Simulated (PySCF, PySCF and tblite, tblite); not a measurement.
# C5H9NSe2: a path driven as rotation about a bond, and NMR exchange

How fast is rotation about a bond in C5H9NSe2 (`CCC[Se][Se]CC#N`), and when do the exchanging lines merge?

Computed with tblite 0.8.0 (tight binding) and PySCF 2.14.0 (DFT, with response routines of our own); each step states its level. Atoms count from 0 throughout.

### 1 The molecule as given

17 atoms, charge 0, multiplicity 1; geometry from: force field or distance geometry start.

Bonds of the start (Å): C0–C1 1.52, C0–H10 1.11, C0–H8 1.11, C0–H9 1.10, C1–C2 1.53, C1–H11 1.12, C1–H12 1.11, C2–H13 1.12, C2–H14 1.09, C2–Se3 1.95, C5–C6 1.46, C5–H15 1.11, C5–H16 1.12, C6–N7 1.16, Se3–Se4 2.38, Se4–C5 1.94.

### 2 GFN2-xTB relaxation, start minimum

What the job is given:

```
{"job": {"xc": "GFN2-xTB", "basis": "xTB", "kind": "relax"}, "charge": 0, "multiplicity": 1}
C     -2.612500    -1.169300     0.272100
C     -1.886500     0.144900     0.533500
C     -0.617600     0.249800    -0.316200
Se     0.287400     1.940900     0.047800
Se     1.986700     1.452400    -1.542300
C      3.228600     0.838500    -0.185100
C      2.922300    -0.535100     0.198300
N      2.683500    -1.622900     0.511200
H     -3.521800    -1.223300     0.914200
H     -1.972800    -2.035700     0.511700
H     -2.937500    -1.221200    -0.793100
H     -1.601600     0.177900     1.618900
H     -2.565300     0.994600     0.334600
H     -0.898500     0.228100    -1.398200
H      0.054600    -0.583300    -0.098800
H      4.260200     0.874200    -0.582300
H      3.183700     1.501400     0.712000
```

Launch:

```
$ OMP_NUM_THREADS=1 python ens_run.py task.json out
```

The driver reads the study from task.json and runs its stages one after another.

What it wrote:

```text
step      E/eV     max force
  0    -667.79917    1.713
  1    -667.87714    3.983
  2    -667.93602    2.016
  3    -667.98587    0.445
  4    -667.99461    0.282
  5    -668.00469    0.306
  6    -668.01038    0.281
  7    -668.01907    0.278
  8    -668.02619    0.244
  9    -668.03223    0.250
 10    -668.03684    0.214
 11    -668.04165    0.226
 12    -668.04669    0.236
 13    -668.05082    0.166
 14    -668.05321    0.124
 15    -668.05445    0.104
 16    -668.05533    0.105
 17    -668.05611    0.075
 18    -668.05678    0.062
 19    -668.05733    0.070
 20    -668.05781    0.079
 21    -668.05830    0.071
 22    -668.05887    0.063
 23    -668.05942    0.050
 24    -668.05980    0.045
 25    -668.06004    0.042
 26    -668.06026    0.037
 27    -668.06057    0.051
 28    -668.06093    0.050
 29    -668.06125    0.045
 30    -668.06153    0.051
 31    -668.06185    0.049
 32    -668.06233    0.063
 33    -668.06288    0.066
 34    -668.06330    0.038
 35    -668.06350    0.035
 36    -668.06363    0.035
 37    -668.06376    0.038
 38    -668.06389    0.037
 39    -668.06397    0.022
 40    -668.06401    0.018
 41    -668.06404    0.014
 42    -668.06408    0.016
 43    -668.06411    0.012
 44    -668.06413    0.012
 45    -668.06415    0.013
 46    -668.06418    0.016
 47    -668.06422    0.018
 48    -668.06425    0.012
 49    -668.06428    0.014
 50    -668.06431    0.013
 51    -668.06434    0.017
 52    -668.06438    0.014
 53    -668.06441    0.013
 54    -668.06446    0.016
 55    -668.06452    0.025
 56    -668.06460    0.029
 57    -668.06469    0.021
 58    -668.06475    0.019
 59    -668.06481    0.020
 60    -668.06488    0.031
 61    -668.06496    0.033
 62    -668.06504    0.029
 63    -668.06511    0.027
 64    -668.06516    0.031
 65    -668.06519    0.055
 66    -668.06523    0.024
 67    -668.06526    0.022
 68    -668.06530    0.015
 69    -668.06533    0.018
 70    -668.06536    0.016
 71    -668.06538    0.010
 72    -668.06540    0.010
 73    -668.06541    0.015
 74    -668.06544    0.020
 75    -668.06546    0.014
 76    -668.06548    0.009
 77    -668.06550    0.009
 78    -668.06551    0.011
 79    -668.06552    0.010
 80    -668.06553    0.007
 81    -668.06553    0.008
 82    -668.06554    0.010
 83    -668.06554    0.007
 84    -668.06555    0.005
 85    -668.06555    0.005
 86    -668.06555    0.007
 87    -668.06556    0.008
 88    -668.06557    0.008
 89    -668.06557    0.008
 90    -668.06558    0.008
 91    -668.06559    0.007
 92    -668.06560    0.008
 93    -668.06561    0.008
 94    -668.06562    0.010
 95    -668.06563    0.013
 96    -668.06564    0.008
 97    -668.06565    0.006
 98    -668.06565    0.006
 99    -668.06566    0.007
100    -668.06566    0.005
101    -668.06566    0.002
```

Relaxing gained 0.266 eV and moved the atoms by 0.14 Å on average (rms).

### 3 Relaxed scan, rotation

What the job is given:

```
{"job": {"xc": "GFN2-xTB", "basis": "xTB", "coordinate": [["t", [2, 3, 4, 5], 1.0]], "kind": "drive"}, "charge": 0, "multiplicity": 1}
C     -2.637638    -1.204962     0.291969
C     -1.930707     0.124964     0.523921
C     -0.683945     0.220569    -0.334820
Se     0.250177     1.949780    -0.013393
Se     2.045532     1.694165    -1.395622
C      3.376608     0.819161    -0.149489
C      2.904027    -0.474301     0.219643
N      2.475327    -1.497724     0.500656
H     -3.526654    -1.272766     0.913890
H     -1.977767    -2.033260     0.539670
H     -2.936572    -1.302714    -0.749433
H     -1.653281     0.214619     1.577240
H     -2.605812     0.951234     0.284537
H     -0.928359     0.182837    -1.397716
H      0.022033    -0.575326    -0.094481
H      4.313570     0.753823    -0.703757
H      3.486463     1.461930     0.725448
```

What it wrote:

```text
point  coordinate     E/eV
  0    -75.600     -668.02764
  1    -60.600     -667.97612
  2    -45.700     -667.89586
  3    -30.700     -667.80952
  4    -15.400     -667.73892
  5     -0.000     -667.70858
  6     15.500     -667.74754
  7     30.600     -667.80790
  8     45.600     -667.87886
  9     60.500     -667.93634
 10     75.300     -667.97274
 11     90.100     -667.99167
```

The highest point is number 5, 7.4 kcal/mol above the first.

### 4 Nudged elastic band, leg 1

The job, as its differences from that of step 3:

```diff
@@ -1,2 +1,2 @@
-{"job": {"xc": "GFN2-xTB", "basis": "xTB", "coordinate": [["t", [2, 3, 4, 5], 1.0]], "kind": "drive"}, "charge": 0, "multiplicity": 1}
+{"job": {"xc": "GFN2-xTB", "basis": "xTB", "kind": "neb"}, "charge": 0, "multiplicity": 1}
 C     -2.637638    -1.204962     0.291969
```

What it wrote:

```text
image   E - E0 / eV
  0       0.0000
  1       0.0516
  2       0.1705
  3       0.3277
  4       0.1092
  5       0.0566
  6       0.0000
```

The highest point is number 3, 7.6 kcal/mol above the first.

### 5 Saddle search, leg 1

What the job is given:

```
{"job": {"xc": "GFN2-xTB", "basis": "xTB", "kind": "saddle"}, "charge": 0, "multiplicity": 1}
C     -2.267337    -1.172201     0.633815
C     -1.931993     0.246847     0.189146
C     -0.434122     0.390212    -0.014380
Se    -0.017422     2.135011    -0.863641
Se     2.297957     2.306891    -0.516923
C      2.881727     0.437884    -0.076720
C      2.547668    -0.528124    -1.073037
N      2.262995    -1.311576    -1.856433
H     -3.335639    -1.269843     0.807795
H     -1.743828    -1.421410     1.554751
H     -1.974869    -1.888231    -0.131209
H     -2.270435     0.965377     0.939291
H     -2.451780     0.469211    -0.746251
H     -0.061235    -0.379065    -0.693219
H      0.091893     0.329848     0.939615
H      3.966106     0.521043     0.021796
H      2.440315     0.168125     0.885605
```

What it wrote:

```text
step      E/eV     max force
  0    -667.73794   0.0613
  1    -667.72874   0.0832
  2    -667.72140   0.1759
  3    -667.72673   0.0585
  4    -667.72416   0.0657
  5    -667.72276   0.0719
  6    -667.72294   0.0477
  7    -667.72380   0.0536
  8    -667.72403   0.0112
  9    -667.72408   0.0369
 10    -667.72412   0.0191
 11    -667.72416   0.0000
lowest wavenumbers (cm-1): -60.5 52.8 66.7 78.0 94.7 116.8
```

Point group C1; 1 imaginary mode, 60i cm⁻¹, carried by Se3, Se4, C2, N7. Steps downhill from it reached both ends.

### 6 Shieldings, start: BHandHLYP/pcSseg-1

What the job is given:

```
{"job": {"kind": "nmr", "xc": "BHandHLYP", "basis": "pcSseg-1", "pop": false}, "charge": 0, "multiplicity": 1}
C     -2.637638    -1.204962     0.291969
C     -1.930707     0.124964     0.523921
C     -0.683945     0.220569    -0.334820
Se     0.250177     1.949780    -0.013393
Se     2.045532     1.694165    -1.395622
C      3.376608     0.819161    -0.149489
C      2.904027    -0.474301     0.219643
N      2.475327    -1.497724     0.500656
H     -3.526654    -1.272766     0.913890
H     -1.977767    -2.033260     0.539670
H     -2.936572    -1.302714    -0.749433
H     -1.653281     0.214619     1.577240
H     -2.605812     0.951234     0.284537
H     -0.928359     0.182837    -1.397716
H      0.022033    -0.575326    -0.094481
H      4.313570     0.753823    -0.703757
H      3.486463     1.461930     0.725448
```

What it wrote:

```text
coarse grid: 67936 points
cycle   1  E = -5052.9765691041  dE = -1.040e+00  |g| = 9.171e-01  |ddm| = 3.940e+00
cycle   2  E = -5052.9079200836  dE =  6.865e-02  |g| = 9.003e-01  |ddm| = 1.034e+00
cycle   3  E = -5053.0389292057  dE = -1.310e-01  |g| = 3.333e-01  |ddm| = 8.033e-01
cycle   4  E = -5053.0618691824  dE = -2.294e-02  |g| = 5.886e-02  |ddm| = 2.157e-01
cycle   5  E = -5053.0623276716  dE = -4.585e-04  |g| = 9.253e-03  |ddm| = 5.027e-02
cycle   6  E = -5053.0623457678  dE = -1.810e-05  |g| = 4.073e-03  |ddm| = 1.504e-02
cycle   7  E = -5053.0623502595  dE = -4.492e-06  |g| = 9.293e-04  |ddm| = 4.686e-03
final grid: 141528 points
cycle   8  E = -5053.0623500732  dE =  1.723e-08  |g| = 1.119e-03  |ddm| = 2.297e-03
cycle   9  E = -5053.0623497454  dE =  3.278e-07  |g| = 1.674e-03  |ddm| = 2.048e-03
cycle  10  E = -5053.0623503664  dE = -6.209e-07  |g| = 1.981e-04  |ddm| = 1.212e-03
cycle  11  E = -5053.0623503755  dE = -9.162e-09  |g| = 2.719e-05  |ddm| = 1.513e-04
cycle  12  E = -5053.0623503757  dE = -2.055e-10  |g| = 1.279e-05  |ddm| = 4.270e-05
converged SCF energy = -5053.0623503757

GIAO shielding tensors (ppm)
atom      isotropic    diamagn.    paramagn.     s11        s22        s33       span
  0 C      169.334     244.480     -75.146    157.475    162.814    187.712     30.237
  1 C      161.424     247.810     -86.386    149.145    159.610    175.518     26.373
  2 C      140.119     250.645    -110.526     89.453    153.169    177.734     88.280
  3 Se    1499.966    2999.002   -1499.036   1200.307   1274.259   2025.334    825.027
  4 Se    1319.775    2998.508   -1678.733   1050.709   1136.024   1772.592    721.884
  5 C      164.236     250.891     -86.656    140.322    167.867    184.518     44.196
  6 C       59.126     263.495    -204.369    -68.697    -48.429    294.504    363.201
  7 N      -40.950     339.993    -380.943   -213.717   -192.419    283.286    497.003
  8 H       30.519      27.135       3.384     25.604     27.375     38.579     12.975
  9 H       30.724      30.111       0.614     26.006     29.701     36.467     10.461
 10 H       30.887      29.164       1.723     26.374     29.169     37.117     10.742
 11 H       30.385      32.255      -1.871     24.615     31.450     35.088     10.473
 12 H       30.489      31.007      -0.518     24.653     31.152     35.662     11.009
 13 H       29.003      33.302      -4.299     23.114     29.690     34.206     11.093
 14 H       27.767      35.386      -7.619     19.465     31.580     32.256     12.791
 15 H       29.369      26.998       2.370     22.977     26.356     38.773     15.797
 16 H       28.794      29.064      -0.269     23.719     27.163     35.501     11.782
```

Wall time 50 s (1 thread of Arm Neoverse V1, shared host); peak memory 1.1 GiB.

In short: HOMO -7.88 eV, LUMO -0.23 eV; dipole 1.58 D.

### 7 Shieldings, saddle of leg 1: BHandHLYP/pcSseg-1

What the job is given:

```
{"job": {"kind": "nmr", "xc": "BHandHLYP", "basis": "pcSseg-1", "pop": false}, "charge": 0, "multiplicity": 1}
C     -2.259153    -1.183142     0.617509
C     -1.923388     0.227090     0.147251
C     -0.418529     0.433146     0.123347
Se    -0.017049     2.272435    -0.504597
Se     2.334007     2.257344    -0.736923
C      2.879502     0.422998    -0.148201
C      2.498869    -0.569415    -1.103371
N      2.176481    -1.350652    -1.874435
H     -3.335923    -1.330744     0.621141
H     -1.885610    -1.351564     1.625456
H     -1.811366    -1.921751    -0.043658
H     -2.384256     0.960416     0.814068
H     -2.326365     0.386364    -0.855489
H      0.055042    -0.268436    -0.564956
H      0.001575     0.318178     1.125026
H      3.967717     0.480290    -0.075720
H      2.448447     0.217443     0.833555
```

What it wrote:

```text
coarse grid: 67936 points
cycle   1  E = -5052.9545904596  dE = -1.070e+00  |g| = 9.208e-01  |ddm| = 3.963e+00
cycle   2  E = -5052.8790673741  dE =  7.552e-02  |g| = 9.223e-01  |ddm| = 1.100e+00
cycle   3  E = -5053.0218073292  dE = -1.427e-01  |g| = 3.347e-01  |ddm| = 8.320e-01
cycle   4  E = -5053.0447076696  dE = -2.290e-02  |g| = 5.747e-02  |ddm| = 2.139e-01
cycle   5  E = -5053.0451439673  dE = -4.363e-04  |g| = 8.694e-03  |ddm| = 4.820e-02
cycle   6  E = -5053.0451610294  dE = -1.706e-05  |g| = 3.268e-03  |ddm| = 1.313e-02
cycle   7  E = -5053.0451636668  dE = -2.637e-06  |g| = 8.492e-04  |ddm| = 3.755e-03
final grid: 141528 points
cycle   8  E = -5053.0450841501  dE =  5.138e-08  |g| = 1.072e-03  |ddm| = 2.050e-03
cycle   9  E = -5053.0450838248  dE =  3.252e-07  |g| = 1.642e-03  |ddm| = 1.935e-03
cycle  10  E = -5053.0450844118  dE = -5.870e-07  |g| = 1.752e-04  |ddm| = 1.155e-03
cycle  11  E = -5053.0450844189  dE = -7.110e-09  |g| = 2.754e-05  |ddm| = 1.464e-04
cycle  12  E = -5053.0450844192  dE = -2.965e-10  |g| = 1.230e-05  |ddm| = 5.568e-05
converged SCF energy = -5053.0450844192

GIAO shielding tensors (ppm)
atom      isotropic    diamagn.    paramagn.     s11        s22        s33       span
  0 C      169.227     245.414     -76.186    157.502    162.489    187.691     30.189
  1 C      161.889     246.663     -84.773    150.094    159.565    176.010     25.916
  2 C      149.679     251.686    -102.007    115.177    160.636    173.223     58.046
  3 Se    1551.659    2996.258   -1444.599   1250.734   1340.060   2064.183    813.449
  4 Se    1468.004    2993.831   -1525.827   1175.434   1243.397   1985.181    809.748
  5 C      173.850     247.880     -74.029    161.852    178.165    181.535     19.683
  6 C       60.921     263.179    -202.258    -65.128    -52.083    299.973    365.102
  7 N      -47.279     339.332    -386.611   -212.735   -191.718    262.615    475.350
  8 H       30.424      27.480       2.943     25.434     27.257     38.580     13.146
  9 H       30.872      30.220       0.652     26.441     29.195     36.980     10.539
 10 H       30.672      30.790      -0.118     25.948     29.636     36.431     10.483
 11 H       30.365      30.617      -0.252     24.287     31.027     35.781     11.494
 12 H       30.223      31.136      -0.914     24.306     31.047     35.315     11.009
 13 H       28.201      36.378      -8.177     19.667     31.014     33.922     14.255
 14 H       29.083      34.232      -5.149     22.915     29.734     34.601     11.687
 15 H       29.293      25.402       3.891     22.299     26.924     38.657     16.357
 16 H       28.638      30.853      -2.215     23.986     26.889     35.038     11.053
```

Run time: 49 s. Hardware: 1 thread of Arm Neoverse V1, shared host; peak memory 1.2 GiB.

Key values: HOMO -6.87 eV, LUMO -0.65 eV; dipole 3.23 D.

[end of part 1 of 2]
